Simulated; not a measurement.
# An O vacancy in rutile SnO2, 71 atoms, charge 0, part 2 of 3

unnamed code, PAW. The steps go on from the part before.

## Step 3: Single point with HSE06

The input, in.yaml:

```yaml
crystal:
  lattice:
    - [9.538092, 0.000000, 0.000000]
    - [0.000000, 9.538092, 0.000000]
    - [0.000000, 0.000000, 9.636303]
  atoms:
    - { symbol: Sn, position: [0.999924, 0.000266, 0.999978] }
    - { symbol: Sn, position: [0.000314, 0.999728, 0.332864] }
    - { symbol: Sn, position: [0.000404, 0.999917, 0.667091] }
    - { symbol: Sn, position: [0.001126, 0.499403, 0.999942] }
    - { symbol: Sn, position: [0.000345, 0.501254, 0.333299] }
    - { symbol: Sn, position: [0.000296, 0.501112, 0.666699] }
    - { symbol: Sn, position: [0.500753, 0.999037, 0.000002] }
    - { symbol: Sn, position: [0.499058, 0.999846, 0.333256] }
    - { symbol: Sn, position: [0.498898, 0.999848, 0.666645] }
    - { symbol: Sn, position: [0.499089, 0.501107, 0.000026] }
    - { symbol: Sn, position: [0.502194, 0.497732, 0.334946] }
    - { symbol: Sn, position: [0.502306, 0.498113, 0.665178] }
    - { symbol: Sn, position: [0.250130, 0.249500, 0.166591] }
    - { symbol: Sn, position: [0.247892, 0.248422, 0.500062] }
    - { symbol: Sn, position: [0.250506, 0.249707, 0.833676] }
    - { symbol: Sn, position: [0.250894, 0.749370, 0.166704] }
    - { symbol: Sn, position: [0.249212, 0.750939, 0.500002] }
    - { symbol: Sn, position: [0.250738, 0.749332, 0.833303] }
    - { symbol: Sn, position: [0.749938, 0.250405, 0.165926] }
    - { symbol: Sn, position: [0.750619, 0.249557, 0.499955] }
    - { symbol: Sn, position: [0.749727, 0.250249, 0.834004] }
    - { symbol: Sn, position: [0.750486, 0.749675, 0.166288] }
    - { symbol: Sn, position: [0.751786, 0.752293, 0.499893] }
    - { symbol: Sn, position: [0.750672, 0.750043, 0.833377] }
    - { symbol: O, position: [0.152658, 0.153296, 0.999940] }
    - { symbol: O, position: [0.152266, 0.152579, 0.333002] }
    - { symbol: O, position: [0.152346, 0.152779, 0.667195] }
    - { symbol: O, position: [0.155289, 0.651426, 0.000054] }
    - { symbol: O, position: [0.153004, 0.653632, 0.333013] }
    - { symbol: O, position: [0.153249, 0.653323, 0.666822] }
    - { symbol: O, position: [0.653597, 0.152110, 0.000021] }
    - { symbol: O, position: [0.649433, 0.156943, 0.333677] }
    - { symbol: O, position: [0.648670, 0.157635, 0.665837] }
    - { symbol: O, position: [0.652501, 0.654105, 0.999612] }
    - { symbol: O, position: [0.656435, 0.651247, 0.334783] }
    - { symbol: O, position: [0.656277, 0.651903, 0.665033] }
    - { symbol: O, position: [0.346104, 0.347677, 0.000348] }
    - { symbol: O, position: [0.348225, 0.343869, 0.334874] }
    - { symbol: O, position: [0.349164, 0.343569, 0.665184] }
    - { symbol: O, position: [0.348773, 0.844843, 0.999959] }
    - { symbol: O, position: [0.346892, 0.846830, 0.333220] }
    - { symbol: O, position: [0.346604, 0.847090, 0.666970] }
    - { symbol: O, position: [0.848090, 0.346536, 0.999890] }
    - { symbol: O, position: [0.842595, 0.351483, 0.334075] }
    - { symbol: O, position: [0.843211, 0.350733, 0.666245] }
    - { symbol: O, position: [0.846942, 0.847477, 0.000039] }
    - { symbol: O, position: [0.847431, 0.847826, 0.332765] }
    - { symbol: O, position: [0.847617, 0.847863, 0.666972] }
    - { symbol: O, position: [0.096553, 0.402328, 0.167643] }
    - { symbol: O, position: [0.095823, 0.402502, 0.500030] }
    - { symbol: O, position: [0.097358, 0.402921, 0.832388] }
    - { symbol: O, position: [0.097315, 0.902937, 0.166117] }
    - { symbol: O, position: [0.096436, 0.903749, 0.500020] }
    - { symbol: O, position: [0.097239, 0.902903, 0.833837] }
    - { symbol: O, position: [0.597940, 0.403286, 0.165030] }
    - { symbol: O, position: [0.596878, 0.402328, 0.834944] }
    - { symbol: O, position: [0.597287, 0.902870, 0.167566] }
    - { symbol: O, position: [0.597679, 0.904352, 0.499955] }
    - { symbol: O, position: [0.597881, 0.903644, 0.832302] }
    - { symbol: O, position: [0.402969, 0.096274, 0.166022] }
    - { symbol: O, position: [0.401915, 0.095837, 0.499919] }
    - { symbol: O, position: [0.403081, 0.096250, 0.834094] }
    - { symbol: O, position: [0.404529, 0.595756, 0.169398] }
    - { symbol: O, position: [0.403005, 0.596974, 0.500045] }
    - { symbol: O, position: [0.404398, 0.595756, 0.830679] }
    - { symbol: O, position: [0.902852, 0.097424, 0.167327] }
    - { symbol: O, position: [0.902497, 0.097637, 0.499964] }
    - { symbol: O, position: [0.902721, 0.097321, 0.832618] }
    - { symbol: O, position: [0.903865, 0.597055, 0.165854] }
    - { symbol: O, position: [0.904287, 0.598240, 0.500017] }
    - { symbol: O, position: [0.903869, 0.597194, 0.833933] }
  symmetry: { detect: false }
kpoints:
  mp_grid: { grid: [1, 1, 1], shift: [0.25, 0.25, 0.25] }
hamiltonian:
  xc: hse06
scf:
  occupations: { method: fermi_dirac, width: 0.01 }
output:
  forces: true
  eigenvalues: true
  populations: true
  eigenstates: { kpoints: [[0.25, 0.25, 0.25]], e_range: [-6.0, 6.0], localisation: true }
```

Launch:

```sh
$ dft run in.yaml --threads 8 --pin off --max-ram 118750MiB --runs-dir r --events-out ev --progress --plain --backend cuda --devices 0, --max-vram 170GiB
```

Standard output:

```text
Pseudopotentials: kind: paw
Functional definition: HSE06
  parameter a = 0.25
  parameter omega = 0.11/bohr
  exchange = pbe_x - a*pbe_x_sr(omega) + a*exact_x_sr(omega)
  correlation = pbe_c
Crystal: 71 atoms, lattice volume = 876.665 Å³
Basis set: ecut = 420 eV, 17113 PW (Γ), exchange–correlation on 128×128×144 points (8 copies of the dense FFT grid, shifted against one another)
Bands: 380, of which v1, the nominal top of the filled ones, is band 309 counted from 1 (308 counted from 0)
Symmetry: 1 space group operations
k-points: 1
Non-local potential: Sn, projectors of the file, l = 0: 2, l = 1: 2, l = 2: 2, l = 3: 2
Non-local potential: O, projectors of the file, l = 0: 2, l = 1: 2, l = 2: 1
PAW form: soft (Blöchl's): semilocal exchange-correlation on the pseudo side does not see the compensation charge
PAW frozen core: Sn, regenerated for the run's functional, and the local potential with it (the file was generated under x = pbe(κ = 0.804, μ = 0.2195149727645171), c = pbe(β = 0.06672455060314922))
PAW frozen core: O, regenerated for the run's functional, and the local potential with it (the file was generated under x = pbe(κ = 0.804, μ = 0.2195149727645171), c = pbe(β = 0.06672455060314922))
PAW one-centre angular grid: Sn, 590 points (default); XC on 64 Gauss nodes
PAW one-centre angular grid: O, 110 points (default); XC on 96 Gauss nodes
Initial density: superposition of atomic densities (neutral atoms: chi_scale 0, normalization atom), corrected by the library's trained network
Initial wavefunctions: pseudopotential atomic-orbital guess
Functional: x = pbe(κ = 0.804, μ = 0.2195149727645171), c = pbe(β = 0.06672455060314922), warm-up for x = pbe(κ = 0.804, μ = 0.2195149727645171) + 0.25 (exact − pbe) at short range (hse, ω = 0.20786987370883472 Å⁻¹), c = pbe(β = 0.06672455060314922); HSE06 as pw.x's `hse` composes it (authors' and Libxc's form: `xc: wpbeh`)
SCF iter   1: F=—  HF=-171246.465895 eV  |F-HF|=—  |Δ(HF+E_count)|=         —  Δρ=2.56e-3  dr2=1.24e-1  ethr=1.77e-3  ⟨swp⟩=7.0  Hψ=1724  notcnv=0
preconditioner: auto → none  [insulator: Δε(μ)=1.519 eV  Ē_g=19.460 eV  σ=0.010 eV  W_gap=1.00  n_scr=250 (ndim 8)  ℏωp=31.2 eV  f_vac=0.029  D(μ)=0.00/eV (n_scr^D=0)]
SCF iter   2: F=—  HF=-171246.504661 eV  |F-HF|=—  |Δ(HF+E_count)|=   3.88e-2  Δρ=2.84e-3  dr2=1.67e-1  ethr=2.01e-5  ⟨swp⟩=16.0  Hψ=1403  notcnv=0  defer=5
iter 3 solved again at ethr=1.04e-6 eV; its pass at ethr=2.01e-5 eV (dr2=6.42e-3 eV) is discarded
[... 3 lines left out ...]
SCF 1 stopped early in 5 iterations: F = -171246.474924 eV  dr2 = 1.45e-4
Initial density: handed on by an earlier stage of this run
Initial wavefunctions: those handed on with the density
Functional: x = pbe(κ = 0.804, μ = 0.2195149727645171) + 0.25 (exact − pbe) at short range (hse, ω = 0.20786987370883472 Å⁻¹), c = pbe(β = 0.06672455060314922); HSE06 as pw.x's `hse` composes it (authors' and Libxc's form: `xc: wpbeh`)
[... 1 line left out ...]
Frozen-core exchange: fock
[... 9 lines left out ...]
SCF 2 stopped early in 8 iterations: F = -171337.348385 eV  dr2 = 1.16e-5
  Residual-converged pass: ⟨swp⟩=5.0  Hψ=1130  notcnv=0  max |occ|·‖R‖ = 2.6e-6 eV (tolerance 6.7e-6 eV)  dr2=1.16e-5  dr2_onsite=1.81e-7  max |Δocc| = 0.0e0
[... from here the SCF cycle lines were not kept, up to the last twenty ...]
hybrid outer 1: dexx = +3.201e-1 eV, tail = 9.90e-4 eV
[... 5 lines left out ...]
SCF iter   5: F=—  HF=-171337.339367 eV  |F-HF|=—  |Δ(HF+E_count)|=   7.72e-8  Δρ=4.54e-6  dr2=1.88e-7  ethr=5.71e-11  ⟨swp⟩=6.0  Hψ=955  notcnv=0  defer=1
SCF iter   6: F=—  HF=-171337.339367 eV  |F-HF|=—  |Δ(HF+E_count)|=   4.59e-8  Δρ=1.38e-6  dr2=2.45e-8  ethr=2.92e-11  ⟨swp⟩=5.0  Hψ=725  notcnv=0  defer=1
SCF iter   7: F=-171337.339367 eV  HF=-171337.339367 eV  |F-HF|=6.40e-10  |Δ(HF+E_count)|=   1.78e-9  Δρ=2.73e-7  dr2=3.16e-9  ethr=2.77e-12  ⟨swp⟩=6.0  Hψ=844  notcnv=0
SCF 3 converged in 7 iterations: F = -171337.339367 eV  dr2 = 3.16e-9
[... 51 lines left out ...]
  atom  24  Sn    -0.04263472    -0.03937904    -0.05456656
  atom  25  O      0.02328794     0.02145606    -0.00020946
  atom  26  O      0.00424463     0.00112451     0.00052625
  atom  27  O      0.00501658     0.00118446    -0.00030552
  atom  28  O      0.02066831     0.04027619     0.00044627
  atom  29  O      0.00355405     0.03146348    -0.01409620
  atom  30  O      0.00223061     0.04225356     0.01891969
  atom  31  O      0.04130686     0.01918154     0.00360466
  atom  32  O      0.06716910    -0.04269173    -0.02550550
  atom  33  O      0.07988211    -0.05247507     0.03542302
  atom  34  O      0.05245046     0.05086311     0.00547584
  atom  35  O      0.09077353     0.15668252    -0.07353507
  atom  36  O      0.08848386     0.14375940     0.08316972
  atom  37  O     -0.05204697    -0.05361830    -0.00520680
  atom  38  O     -0.14172309    -0.08680831    -0.07737115
  atom  39  O     -0.16496691    -0.08589898     0.07431581
  atom  40  O     -0.04156704    -0.01951946    -0.00226848
  atom  41  O     -0.04280241     0.00105115    -0.02324614
  atom  42  O     -0.03454301    -0.00244384     0.01503026
  atom  43  O     -0.01953496    -0.04111166    -0.00311447
  atom  44  O      0.05083345    -0.08244234    -0.03308726
  atom  45  O      0.04378423    -0.06603552     0.02730829
  atom  46  O     -0.02279485    -0.02150923    -0.00348539
  atom  47  O      0.00125267    -0.00446154     0.00017373
  atom  48  O     -0.00109763    -0.00249164    -0.00031825
  atom  49  O     -0.02491696     0.03488206    -0.01876158
  atom  50  O     -0.03468315     0.02821582    -0.00030686
  atom  51  O     -0.03835298     0.02859335     0.02238304
  atom  52  O     -0.03028049     0.03267879    -0.00532988
  atom  53  O     -0.01714739     0.01756980    -0.00275977
  atom  54  O     -0.03342285     0.03324964     0.00579285
  atom  55  O     -0.02728273     0.00573820    -0.07253078
  atom  56  O     -0.00371998     0.02442113     0.07102401
  atom  57  O     -0.02813631     0.03694641    -0.02558742
  atom  58  O     -0.02723388     0.03687152     0.00051765
  atom  59  O     -0.03601849     0.02551795     0.01848029
  atom  60  O      0.02065029    -0.03970011    -0.00952854
  atom  61  O      0.01111185    -0.05239666     0.00082601
  atom  62  O      0.01653998    -0.03640310     0.01159545
  atom  63  O     -0.01285424     0.00775697    -0.06088630
  atom  64  O     -0.16318483     0.16629130    -0.00185476
  atom  65  O     -0.00905799     0.00706599     0.06145885
  atom  66  O      0.02741388    -0.02567587    -0.01532056
  atom  67  O      0.02315044    -0.02187316     0.00071091
  atom  68  O      0.02520892    -0.02648959     0.01629864
  atom  69  O      0.03912768    -0.01905243    -0.00943124
  atom  70  O      0.05698961    -0.01555312    -0.00108976
  atom  71  O      0.04117393    -0.02383831     0.00989714
  max |Σ_I F_I| component: 6.42e-5 eV/Å
--- Band table (eV) ---
[... 1 line left out ...]
--- Löwdin populations: 71 sites ---
  site symbol       q [e]
     0     Sn     12.1634
     1     Sn     12.1640
     2     Sn     12.1640
     3     Sn     12.1630
     4     Sn     12.1652
     5     Sn     12.1651
     6     Sn     12.1630
     7     Sn     12.1651
     8     Sn     12.1652
     9     Sn     12.1762
    10     Sn     12.4415
    11     Sn     12.4391
    12     Sn     12.1677
    13     Sn     12.1657
    14     Sn     12.1682
    15     Sn     12.1657
    16     Sn     12.1782
    17     Sn     12.1656
    18     Sn     12.1656
    19     Sn     12.3778
    20     Sn     12.1656
    21     Sn     12.1681
    22     Sn     12.1657
    23     Sn     12.1678
    24      O      6.8506
    25      O      6.8509
    26      O      6.8508
    27      O      6.8501
    28      O      6.8509
    29      O      6.8502
    30      O      6.8512
    31      O      6.8436
    32      O      6.8415
    33      O      6.8502
    34      O      6.8459
    35      O      6.8483
    36      O      6.8502
    37      O      6.8482
    38      O      6.8459
    39      O      6.8501
    40      O      6.8501
    41      O      6.8509
    42      O      6.8512
    43      O      6.8415
    44      O      6.8436
    45      O      6.8507
    46      O      6.8508
    47      O      6.8508
    48      O      6.8499
    49      O      6.8517
    50      O      6.8499
    51      O      6.8512
    52      O      6.8509
    53      O      6.8512
    54      O      6.8434
    55      O      6.8434
    56      O      6.8499
    57      O      6.8518
    58      O      6.8499
    59      O      6.8507
    60      O      6.8531
    61      O      6.8502
    62      O      6.8487
    63      O      6.8439
    64      O      6.8488
    65      O      6.8502
    66      O      6.8541
    67      O      6.8502
    68      O      6.8502
    69      O      6.8531
    70      O      6.8507
  spilling = 0.005385 (of n_electrons = 618.000000)
```

Wall time 17 s (1 × NVIDIA GB200 with 8 threads of Arm Neoverse-V2, shared host); peak host memory 3.4 GiB.

Spacing of the frontier levels at the single k point (¼, ¼, ¼): 2.13 eV (9.805 to 11.938 eV).

Frontier states and how far they spread:

```tsv
level (eV)	spin	filling	atoms sharing it	main element	its share	largest atom
0.00	both	2.00	13.3	O	0.52	Sn11 (0.15)
2.13	both	0.00	63.3	O	0.56	–
```

On these atoms HSE06 leaves forces up to 0.25 eV/Å (on Sn12), as they were relaxed at another level of theory (and may have been on other k points).

(Part 2 of 3 ends here.)
